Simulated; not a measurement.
A first try at a ladder of methods at one geometry of C2H5BO2, SMILES B1COCO1, using the program's Python interface.

The script reads `c2h5bo2.xyz`:
```text
10

B    -0.96800    0.07440    0.68760
C    -0.19980   -1.09910    0.17690
O     0.96310   -0.54660   -0.32420
C     0.88970    0.86770   -0.34440
O    -0.14410    1.26280    0.58240
H    -2.11350    0.24300    0.24660
H     0.04610   -1.78530    1.02260
H    -0.69360   -1.61140   -0.64290
H     1.78680    1.36390   -0.06070
H     0.51650    1.17940   -1.34080
```

`methods_c2h5bo2.py`
```python
"""C2H5BO2 at several levels of theory."""

from pathlib import Path

import dft as az
import numpy as np

system = az.Crystal.molecule_from_extxyz("c2h5bo2.xyz")

job = system.calculation().basis(gaussian="cc-pVDZ").occupations("fermi_dirac", width=0.1)

print("functional    E (Ha)        dipole (D)   HOMO (eV)  LUMO (eV)")
for name in ["lc_wpbe", "hse06", "r2scan", "b3lyp"]:
    report = job.functional(name).forces().orbitals().run(runs_dir="runs").report
    lines = Path(report["orbitals_path"]).read_text().splitlines()
    field_of = lambda key: [line.split("=")[1].strip() for line in lines if line.startswith(key)]
    orbitals = [(27.211386 * float(e), s, float(n)) for e, s, n in zip(field_of("Ene="), field_of("Spin="), field_of("Occup="))]
    homo = max(e for e, _, n in orbitals if n > 0.5)
    lumo = min(e for e, _, n in orbitals if n < 0.5)
    dipole = 4.803205 * np.linalg.norm(report["charge_distribution"]["dipole_moment_e_ang"])
    print(f"{name:10s} {report['free_energy_ev'] / 27.211386246:14.6f} {dipole:9.3f} {homo:11.3f} {lumo:10.3f}")
```

`python methods_c2h5bo2.py` gives:
```text
functional    E (Ha)        dipole (D)   HOMO (eV)  LUMO (eV)
Traceback (most recent call last):
  File "methods_c2h5bo2.py", line 14, in <module>
    report = job.functional(name).forces().orbitals().run(runs_dir="runs").report
             ~~~~~~~~~~~~~~~~~~~~~~~~~~~~~~~~~~~~~~~~~~~~^^^^^^^^^^^^^^^^^
  ...
dft.RefusalError: invalid value for `basis.gaussian`: such a run doesn't read scf.occupations; remove what it names
```
(Library frames cut from the traceback.)

What is wrong, and how is it mended?

The fault: in this program a Gaussian-basis run takes no smearing. The correction:

```diff
--- before
+++ after
@@ -9,3 +9,3 @@
 
-job = system.calculation().basis(gaussian="cc-pVDZ").occupations("fermi_dirac", width=0.1)
+job = system.calculation().basis(gaussian="cc-pVDZ")
```

With that change:

```console
$ python methods_c2h5bo2.py
functional    E (Ha)        dipole (D)   HOMO (eV)  LUMO (eV)
lc_wpbe       -254.340831     0.566     -10.077      0.996
hse06         -254.200137     0.535      -6.918     -1.817
r2scan        -254.361954     0.507      -6.045     -2.112
b3lyp         -254.502210     0.513      -7.050     -1.661
```

Total energies depend on the basis set; only differences at equal settings carry meaning. The geometry is a force-field or estimated start, not a minimum of this method, and the basis set is short of its limit. A lower total doesn't mark the better method: functionals have no common bound, and MP2 and coupled cluster aren't variational. b3lyp holds the VWN-RPA fit, as in Gaussian; the form of ORCA and Turbomole is b3lyp5. Levels such as HOMO and LUMO are orbital energies: with these approximate functionals they aren't the ionisation energy and electron affinity, and their gap isn't the fundamental gap. hse06 follows the composition of plane-wave codes, whose totals differ by tens of mHa, up to about 0.1 Ha, from the form usual in Gaussian-basis programs (wpbeh). Run time: 17 s on 1 thread of Arm Neoverse V1 (shared host), peak memory 0.25 GiB.

(Lines on the test bed's own set-up are left out of the output.)
